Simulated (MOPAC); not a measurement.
**C2H3BrO (SMILES BrC1CO1) at PM6-ORG**

Aim: the vertical ionisation energy of C2H3BrO at PM6-ORG, from 2 runs. 

The calculation is run with MOPAC 23.2.5.

## (1) The molecule

C2H3BrO has 7 atoms, charge 0, and is taken as a singlet. SMILES: `BrC1CO1`. Geometry: optimised at PM6-ORG.

Bond lengths: Br1–C2 1.930 Å, C2–C3 1.499 Å, C2–O4 1.413 Å, C3–O4 1.451 Å, C2–H5 1.093 Å, C3–H6 1.098 Å, C3–H7 1.098 Å. Some angles: Br1–C2–C3 119.2°, Br1–C2–O4 113.9°, C3–C2–O4 59.7°, C2–C3–O4 57.2°, C2–O4–C3 63.1°, Br1–C2–H5 109.6°, C3–C2–H5 125.6°, O4–C2–H5 120.0°, C2–C3–H6 122.3°, C2–C3–H7 120.1°.

## (2) The harmonic vibrations at PM6-ORG

Contents of job.mop:

```
PM6-ORG FORCE THERMO(200,600,200) AUX(PRECISION=6) T=10M THREADS=1
frequencies of C2H3BrO

Br     1.347200 1    -0.891521 1    -1.596991 1
C     -0.153904 1    -0.508281 1    -0.445906 1
C      0.018934 1     0.462448 1     0.683063 1
O     -0.639589 1     0.813421 1    -0.560770 1
H     -0.851886 1    -1.349678 1    -0.460951 1
H      0.977092 1     0.957793 1     0.889753 1
H     -0.625695 1     0.396033 1     1.569831 1
```

Launch:

```console
$ mopac job.mop
```

job.out:

```text
MOPAC v23.2.5
PM6-ORG CALCULATION RESULTS
[...]
           Empirical Formula: C2 H3 O Br  =     7 atoms
      MOLECULAR POINT GROUP   :   C1
[...]
 DIPOLE           X         Y         Z       TOTAL
 POINT-CHG.     1.206     0.585    -2.812     3.115
 HYBRID         0.030    -0.080     0.682     0.687
 SUM            1.236     0.505    -2.130     2.514
          GRADIENT NORM =   0.06398
[...]
          ZERO POINT ENERGY      28.161 KCAL/MOL
[...]
 FREQUENCY           289.30         C 2 -- C 3         +22.2% (191.5%)      0.1%
[...]
 FREQUENCY           291.47         C 3 -- O 4         +25.6% (194.1%)      0.0%
[...]
 FREQUENCY          1486.19         C 2 -- C 3         +28.1% ( 84.5%)     99.8%
[...]
 FREQUENCY          2808.33         C 3 -- H 7         +50.5% ( 72.5%)     92.0%
[...]
 FREQUENCY          2899.27         C 3 -- H 6         +41.1% ( 65.1%)     98.0%
[...]
 FREQUENCY          2910.71         C 2 -- H 5         +80.4% ( 90.9%)     99.9%
[...]
   TEMP. (K)   PARTITION FUNCTION   H.O.F.    ENTHALPY  HEAT CAPACITY ENTROPY
                                   KCAL/MOL   CAL/MOLE    CAL/K/MOL  CAL/K/MOL
 298.00  VIB.     0.1980D+01                   815.1290     7.2407     4.0924
         ROT.     0.7977D+05                   888.2803     2.9808    25.4102
         INT.     0.1579D+06                  1703.4093    10.2215    29.5026
         TRA.     0.1318D+28                  1480.4672     4.9680    40.3316
         TOT.                       -8.337    3183.8765    15.1895    69.8342
 200.00  VIB.     0.1328D+01                   274.6600     3.8884     1.9376
         ROT.     0.4386D+05                   596.1613     2.9808    24.2215
[...]
           FORCE CONSTANT IN CARTESIAN COORDINATES (Millidynes/A)
    ATOM   CHEMICAL       X               Y               Z
   NUMBER   SYMBOL  FORCE CONSTANT  FORCE CONSTANT  FORCE CONSTANT
      1      Br        3.346944        0.300547        0.219156
      2       C        5.619299        8.642044        4.950731
      3       C        7.350454        9.576657        4.690669
      4       O        1.808864        2.633038        7.841032
      5       H        1.163513        3.590615        1.234847
      6       H        1.341962        3.798729        0.593763
      7       H        3.848498        0.680610        1.165680
[...]
 * JOB ENDED NORMALLY *
[...]
```

Run time: 0.08 s. Hardware: 1 thread of Intel Xeon 6975P-C (Granite Rapids), shared host.

## (3) The doublet cation: the energy at PM6-ORG

Contents of run.mop:

```
pm6-org 1scf disp doublet uhf charge=1 threads=1 aux(precision=6)
C2H3BrO

Br     1.347200 1    -0.891521 1    -1.596991 1
C     -0.153904 1    -0.508281 1    -0.445906 1
C      0.018934 1     0.462448 1     0.683063 1
O     -0.639589 1     0.813421 1    -0.560770 1
H     -0.851886 1    -1.349678 1    -0.460951 1
H      0.977092 1     0.957793 1     0.889753 1
H     -0.625695 1     0.396033 1     1.569831 1
```

Launch:

```console
$ mopac run.mop
```

run.out:

```text
MOPAC v23.2.5
PM6-ORG CALCULATION RESULTS
[...]
           Empirical Formula: C2 H3 O Br  =     7 atoms
      MOLECULAR POINT GROUP   :   C1
[...]
     SCF FIELD WAS ACHIEVED
[...]
                              SUM =        223.02472 KCAL/MOL = FINAL HEAT OF FORMATION
          TOTAL ENERGY            =       -810.00847 EV
          ELECTRONIC ENERGY       =      -2288.10040 EV
          CORE-CORE REPULSION     =       1478.09193 EV
          COSMO AREA              =        104.48 SQUARE ANGSTROMS
          COSMO VOLUME            =         90.52 CUBIC ANGSTROMS
          IONIZATION POTENTIAL    =         16.778566 EV
          ALPHA SOMO LUMO (EV)    =        -17.025 -6.518
          BETA  SOMO LUMO (EV)    =        -16.779 -9.760
          NO. OF ALPHA ELECTRONS  =         12
          NO. OF BETA  ELECTRONS  =         11
          MOLECULAR WEIGHT        =        122.9491         POINT GROUP:  C1
[...]
                             CARTESIAN COORDINATES
   1   Br        1.347200000    -0.891521000    -1.596991000
   2    C       -0.153904000    -0.508281000    -0.445906000
   3    C        0.018934000     0.462448000     0.683063000
   4    O       -0.639589000     0.813421000    -0.560770000
   5    H       -0.851886000    -1.349678000    -0.460951000
   6    H        0.977092000     0.957793000     0.889753000
   7    H       -0.625695000     0.396033000     1.569831000
           Empirical Formula: C2 H3 O Br  =     7 atoms
      MOLECULAR POINT GROUP   :   C1
[...]
              NET ATOMIC CHARGES AND DIPOLE CONTRIBUTIONS
  ATOM NO.   TYPE          CHARGE      No. of ELECS.   s-Pop       p-Pop       d-Pop
    1         Br           0.709515        6.2905     1.98232     4.30249     0.00568
    2          C           0.028829        3.9712     1.07527     2.89591
    3          C           0.192888        3.8071     1.02570     2.78141
    4          O          -0.309089        6.3091     1.95110     4.35799
    5          H           0.155522        0.8445     0.84448
    6          H           0.100456        0.8995     0.89954
    7          H           0.121878        0.8781     0.87812
 DIPOLE           X         Y         Z       TOTAL
 POINT-CHG.     1.283    -1.906     2.111     3.120
 HYBRID        -0.201     0.320    -0.570     0.684
 SUM            1.082    -1.586     1.541     2.462
[...]
                    (S**2)  =    0.759953
[...]
 * JOB ENDED NORMALLY *
[...]
```

Wall time 0.04 s (1 thread of Intel Xeon 6975P-C (Granite Rapids), shared host).

## (4) What came out

Level: PM6-ORG.

```
                                          quantity           value
                 run 2, PM6-ORG: heat of formation   -8.3 kcal/mol
        run 2, PM6-ORG: lowest harmonic wavenumber        289 cm⁻¹
       run 2, PM6-ORG: highest harmonic wavenumber       2911 cm⁻¹
                 run 2, PM6-ORG: zero-point energy    117.8 kJ/mol
                      doublet cation: total energy    -29.76726 Eh
        doublet cation: HOMO energy (over α and β)       -16.78 eV
        doublet cation: LUMO energy (over α and β)        -9.76 eV
                 doublet cation: dispersion energy   -36.76 kJ/mol
                 doublet cation: heat of formation  223.0 kcal/mol
                              doublet cation: ⟨S²⟩           0.760
vertical ionisation energy (to the doublet cation)       10.033 eV
```

In words: The vertical ionisation energy comes to 10.03 eV (231 kcal/mol). All 15 modes (run 2, PM6-ORG) are real, so the shape is a minimum at this level.
